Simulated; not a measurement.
**Alloy of AlAs and GaP (40 of 64 Al sites, 40 of 64 As sites exchanged), 128 atoms**

How does this alloy cell relax, and what gap do PBEsol and HSE06 give?

All numbers are computed with an electronic-structure code (PAW, plane waves).

### 1 The starting cell

128 atoms (40 Ga, 24 Al, 40 P, 24 As); a = 15.636 Å, b = 15.636 Å, c = 15.636 Å, α = 60.00°, β = 60.00°, γ = 60.00°. All atoms were shaken off their sites by about 0.02 Å along each axis; atoms next to an added one may be pushed further to make room.

Plan of the steps: (2) PBEsol cell relaxation at the single k point (½, ½, ½), on 1 × NVIDIA GB200 with 8 threads of Arm Neoverse-V2; (3) HSE06 single point at the Γ point alone, on 1 × NVIDIA GB200 with 8 threads of Arm Neoverse-V2.

### 2 PBEsol relaxation of the cell and the positions

File in.yaml:

```yaml
crystal:
  lattice:
    - [0.000000, 11.056040, 11.056040]
    - [11.056040, 0.000000, 11.056040]
    - [11.056040, 11.056040, 0.000000]
  atoms:
    - { symbol: Ga, position: [0.999168, 0.001029, 0.002101] }
    - { symbol: Ga, position: [0.500025, 0.002552, 0.997913] }
    - { symbol: Ga, position: [0.999272, 0.502435, 0.997850] }
    - { symbol: Ga, position: [0.999590, 0.003339, 0.499785] }
    - { symbol: Ga, position: [0.250483, 0.250401, 0.248829] }
    - { symbol: Ga, position: [0.502208, 0.998284, 0.502329] }
    - { symbol: Ga, position: [0.747476, 0.246938, 0.254290] }
    - { symbol: Ga, position: [0.998127, 0.500749, 0.499011] }
    - { symbol: Ga, position: [0.252341, 0.249503, 0.752227] }
    - { symbol: Ga, position: [0.498077, 0.499759, 0.503751] }
    - { symbol: Ga, position: [0.749524, 0.249374, 0.749644] }
    - { symbol: Ga, position: [0.251660, 0.749023, 0.749387] }
    - { symbol: Ga, position: [0.247477, 0.249697, 0.000901] }
    - { symbol: Ga, position: [0.501255, 0.999006, 0.250516] }
    - { symbol: Ga, position: [0.747717, 0.250455, 0.002824] }
    - { symbol: Ga, position: [0.249265, 0.749973, 0.000210] }
    - { symbol: Ga, position: [0.997051, 0.000574, 0.751787] }
    - { symbol: Ga, position: [0.249478, 0.249788, 0.500891] }
    - { symbol: Ga, position: [0.499847, 0.999801, 0.749887] }
    - { symbol: Ga, position: [0.999323, 0.500611, 0.749355] }
    - { symbol: Ga, position: [0.502477, 0.499392, 0.749190] }
    - { symbol: Ga, position: [0.749650, 0.750615, 0.499172] }
    - { symbol: Ga, position: [0.500606, 0.251517, 0.998403] }
    - { symbol: Ga, position: [0.747974, 0.000873, 0.250351] }
    - { symbol: Ga, position: [0.003493, 0.248721, 0.497966] }
    - { symbol: Ga, position: [0.249472, 0.499076, 0.252887] }
    - { symbol: Ga, position: [0.499826, 0.750097, 0.000095] }
    - { symbol: Ga, position: [0.497659, 0.251673, 0.500071] }
    - { symbol: Ga, position: [0.749120, 0.499111, 0.251869] }
    - { symbol: Ga, position: [0.750564, 0.998810, 0.753092] }
    - { symbol: Ga, position: [0.250292, 0.496757, 0.750929] }
    - { symbol: Ga, position: [0.498540, 0.748789, 0.500075] }
    - { symbol: Ga, position: [0.750223, 0.498274, 0.748344] }
    - { symbol: Ga, position: [0.750403, 0.999890, 0.998104] }
    - { symbol: Ga, position: [0.749816, 0.502946, 0.000193] }
    - { symbol: Ga, position: [0.748254, 0.001366, 0.499696] }
    - { symbol: Ga, position: [0.997728, 0.250828, 0.752132] }
    - { symbol: Ga, position: [0.500474, 0.748613, 0.248774] }
    - { symbol: Ga, position: [0.499268, 0.249834, 0.751535] }
    - { symbol: Ga, position: [0.749422, 0.500821, 0.500786] }
    - { symbol: Al, position: [0.500106, 0.499670, 0.000423] }
    - { symbol: Al, position: [0.249246, 0.752498, 0.251318] }
    - { symbol: Al, position: [0.750351, 0.750707, 0.252228] }
    - { symbol: Al, position: [0.747285, 0.749921, 0.754228] }
    - { symbol: Al, position: [0.999252, 0.998042, 0.251638] }
    - { symbol: Al, position: [0.996504, 0.500067, 0.253168] }
    - { symbol: Al, position: [0.499743, 0.499920, 0.249267] }
    - { symbol: Al, position: [0.751961, 0.751263, 0.997707] }
    - { symbol: Al, position: [0.752280, 0.250897, 0.497018] }
    - { symbol: Al, position: [0.248483, 0.750948, 0.503545] }
    - { symbol: Al, position: [0.000051, 0.251613, 0.997734] }
    - { symbol: Al, position: [0.248715, 0.001453, 0.249117] }
    - { symbol: Al, position: [0.999762, 0.750323, 0.999484] }
    - { symbol: Al, position: [0.251657, 0.001974, 0.750259] }
    - { symbol: Al, position: [0.999718, 0.752051, 0.498839] }
    - { symbol: Al, position: [0.249254, 0.001973, 0.002044] }
    - { symbol: Al, position: [0.998595, 0.250387, 0.251456] }
    - { symbol: Al, position: [0.250883, 0.497529, 0.001150] }
    - { symbol: Al, position: [0.250520, 0.003122, 0.498061] }
    - { symbol: Al, position: [0.497364, 0.250570, 0.251255] }
    - { symbol: Al, position: [0.994741, 0.751003, 0.253331] }
    - { symbol: Al, position: [0.250900, 0.500295, 0.499119] }
    - { symbol: Al, position: [0.000776, 0.750700, 0.748333] }
    - { symbol: Al, position: [0.497224, 0.750750, 0.749953] }
    - { symbol: P, position: [0.065011, 0.060392, 0.063492] }
    - { symbol: P, position: [0.562322, 0.064382, 0.060274] }
    - { symbol: P, position: [0.061303, 0.565031, 0.061688] }
    - { symbol: P, position: [0.063075, 0.060192, 0.564586] }
    - { symbol: P, position: [0.312272, 0.312805, 0.311613] }
    - { symbol: P, position: [0.562395, 0.567036, 0.058975] }
    - { symbol: P, position: [0.812402, 0.312192, 0.312691] }
    - { symbol: P, position: [0.311815, 0.813461, 0.312550] }
    - { symbol: P, position: [0.315437, 0.312285, 0.810980] }
    - { symbol: P, position: [0.563025, 0.562105, 0.561847] }
    - { symbol: P, position: [0.812110, 0.809570, 0.312929] }
    - { symbol: P, position: [0.061363, 0.564920, 0.312223] }
    - { symbol: P, position: [0.063424, 0.065872, 0.811181] }
    - { symbol: P, position: [0.315361, 0.310338, 0.562187] }
    - { symbol: P, position: [0.812620, 0.811073, 0.063930] }
    - { symbol: P, position: [0.813360, 0.314305, 0.561994] }
    - { symbol: P, position: [0.062311, 0.561574, 0.813236] }
    - { symbol: P, position: [0.313430, 0.812216, 0.563730] }
    - { symbol: P, position: [0.059786, 0.316471, 0.062072] }
    - { symbol: P, position: [0.311404, 0.063312, 0.311502] }
    - { symbol: P, position: [0.813520, 0.060286, 0.315629] }
    - { symbol: P, position: [0.061888, 0.314304, 0.560857] }
    - { symbol: P, position: [0.312039, 0.559958, 0.314399] }
    - { symbol: P, position: [0.562396, 0.815007, 0.062967] }
    - { symbol: P, position: [0.562919, 0.313105, 0.560058] }
    - { symbol: P, position: [0.811202, 0.565449, 0.312538] }
    - { symbol: P, position: [0.815354, 0.062971, 0.812110] }
    - { symbol: P, position: [0.059609, 0.812127, 0.564148] }
    - { symbol: P, position: [0.564501, 0.811166, 0.561062] }
    - { symbol: P, position: [0.313160, 0.062862, 0.061557] }
    - { symbol: P, position: [0.061071, 0.313624, 0.312530] }
    - { symbol: P, position: [0.564168, 0.314623, 0.309788] }
    - { symbol: P, position: [0.814242, 0.560266, 0.060124] }
    - { symbol: P, position: [0.814476, 0.061222, 0.561598] }
    - { symbol: P, position: [0.061485, 0.814175, 0.313423] }
    - { symbol: P, position: [0.062044, 0.310854, 0.810939] }
    - { symbol: P, position: [0.311816, 0.561601, 0.563712] }
    - { symbol: P, position: [0.813080, 0.560759, 0.564043] }
    - { symbol: P, position: [0.062124, 0.812917, 0.813093] }
    - { symbol: P, position: [0.562364, 0.812512, 0.812083] }
    - { symbol: As, position: [0.559930, 0.061129, 0.563764] }
    - { symbol: As, position: [0.061541, 0.562119, 0.564863] }
    - { symbol: As, position: [0.813292, 0.313086, 0.813524] }
    - { symbol: As, position: [0.311139, 0.812894, 0.812869] }
    - { symbol: As, position: [0.810674, 0.810370, 0.814017] }
    - { symbol: As, position: [0.064840, 0.062050, 0.310029] }
    - { symbol: As, position: [0.311994, 0.313396, 0.062179] }
    - { symbol: As, position: [0.559061, 0.065913, 0.312211] }
    - { symbol: As, position: [0.814324, 0.312003, 0.063442] }
    - { symbol: As, position: [0.311606, 0.811281, 0.062665] }
    - { symbol: As, position: [0.563938, 0.562001, 0.312166] }
    - { symbol: As, position: [0.563676, 0.062255, 0.811679] }
    - { symbol: As, position: [0.564248, 0.563357, 0.810463] }
    - { symbol: As, position: [0.812195, 0.811262, 0.562393] }
    - { symbol: As, position: [0.560934, 0.313621, 0.062230] }
    - { symbol: As, position: [0.063842, 0.811403, 0.063250] }
    - { symbol: As, position: [0.310230, 0.062500, 0.811761] }
    - { symbol: As, position: [0.312270, 0.563123, 0.812561] }
    - { symbol: As, position: [0.813610, 0.563099, 0.811284] }
    - { symbol: As, position: [0.810896, 0.064188, 0.062574] }
    - { symbol: As, position: [0.313898, 0.560729, 0.062523] }
    - { symbol: As, position: [0.312247, 0.063383, 0.562113] }
    - { symbol: As, position: [0.560991, 0.813285, 0.313154] }
    - { symbol: As, position: [0.559639, 0.311485, 0.815103] }
kpoints:
  mp_grid: { grid: [1, 1, 1], shift: [0.5, 0.5, 0.5] }
hamiltonian:
  xc: pbesol
scf:
  occupations: { method: fermi_dirac, width: 0.01 }
relax:
  f_tol: 0.03
  max_steps: 80
  escape_saddle: false
  adjacent_minimum: "off"
  cell: { fix: [shape] }
output:
  forces: true
  eigenvalues: true
  populations: true
```

Started as:

```console
$ dft run in.yaml --threads 8 --pin off --max-ram 118750MiB --runs-dir r --events-out ev --progress --plain --backend cuda --devices 0, --max-vram 170GiB
```

Only the run's report was kept, not its log:

| item | value |
| --- | --- |
| plane waves | 52873 |
| k points | 1 |
| bands | 704 |
| electrons | 1152 |
| SCF iterations of the last step | 6 |
| free energy (eV) | -307485.2160 |
| E at zero smearing (eV) | -307485.2160 |
| Fermi energy (eV) | 7.483 |
| largest force (eV/Å) | 0.033 on atom 109 |
| pressure (GPa) | -0.01 |

Run time: 6.5 s. Hardware: 1 × NVIDIA GB200 with 8 threads of Arm Neoverse-V2, shared host; peak host memory 2.6 GiB.

The walk (solves on a freshly chosen basis count as rows, and their energies jump a little):

| accepted step | energy change (eV) | largest force component (eV/Å) | SCF cycles | pressure (GPa) |
| --- | --- | --- | --- | --- |
| 1 | 0.000 | 1.095 | 9 | 0.31 |
| 2 | -1.851 | 0.321 | 7 | -0.04 |
| 3 | -1.969 | 0.025 | 6 | -0.01 |
| 4 | -1.969 | 0.025 | 6 | -0.01 |

Largest shifts, less the median shift:

| atom | shift (Å) | dx | dy | dz |
| --- | --- | --- | --- | --- |
| Al54 | 0.108 | 0.019 | -0.081 | -0.070 |
| Al59 | 0.108 | -0.058 | -0.040 | -0.082 |
| Ga39 | 0.104 | -0.014 | -0.103 | -0.008 |
| Ga12 | 0.104 | 0.023 | -0.101 | -0.009 |
| Ga37 | 0.104 | -0.066 | 0.025 | 0.076 |
| Al48 | 0.104 | 0.062 | 0.037 | -0.075 |
| Al64 | 0.097 | -0.002 | 0.015 | 0.096 |
| Ga9 | 0.096 | 0.006 | -0.091 | 0.030 |

|  | before | after | change |
| --- | --- | --- | --- |
| a (Å) | 15.636 | 15.642 | +0.04 % |
| b (Å) | 15.636 | 15.642 | +0.04 % |
| c (Å) | 15.636 | 15.642 | +0.04 % |
| volume (Å³/atom) | 21.116 | 21.142 | +0.12 % |

Bonds in the relaxed cell, counted within a distance cut:

| pair | count | mean (Å) | spread (Å) | least | most |
| --- | --- | --- | --- | --- | --- |
| Al–As | 33 | 2.438 | 0.008 | 2.423 | 2.455 |
| Al–P | 63 | 2.375 | 0.009 | 2.347 | 2.399 |
| As–Ga | 63 | 2.433 | 0.008 | 2.416 | 2.457 |
| Ga–P | 97 | 2.369 | 0.009 | 2.349 | 2.385 |

At the single k point (½, ½, ½) the filled levels end at 6.616 eV and the empty ones begin at 8.352 eV, a spacing of 1.74 eV.

[end of part 1 of 2]
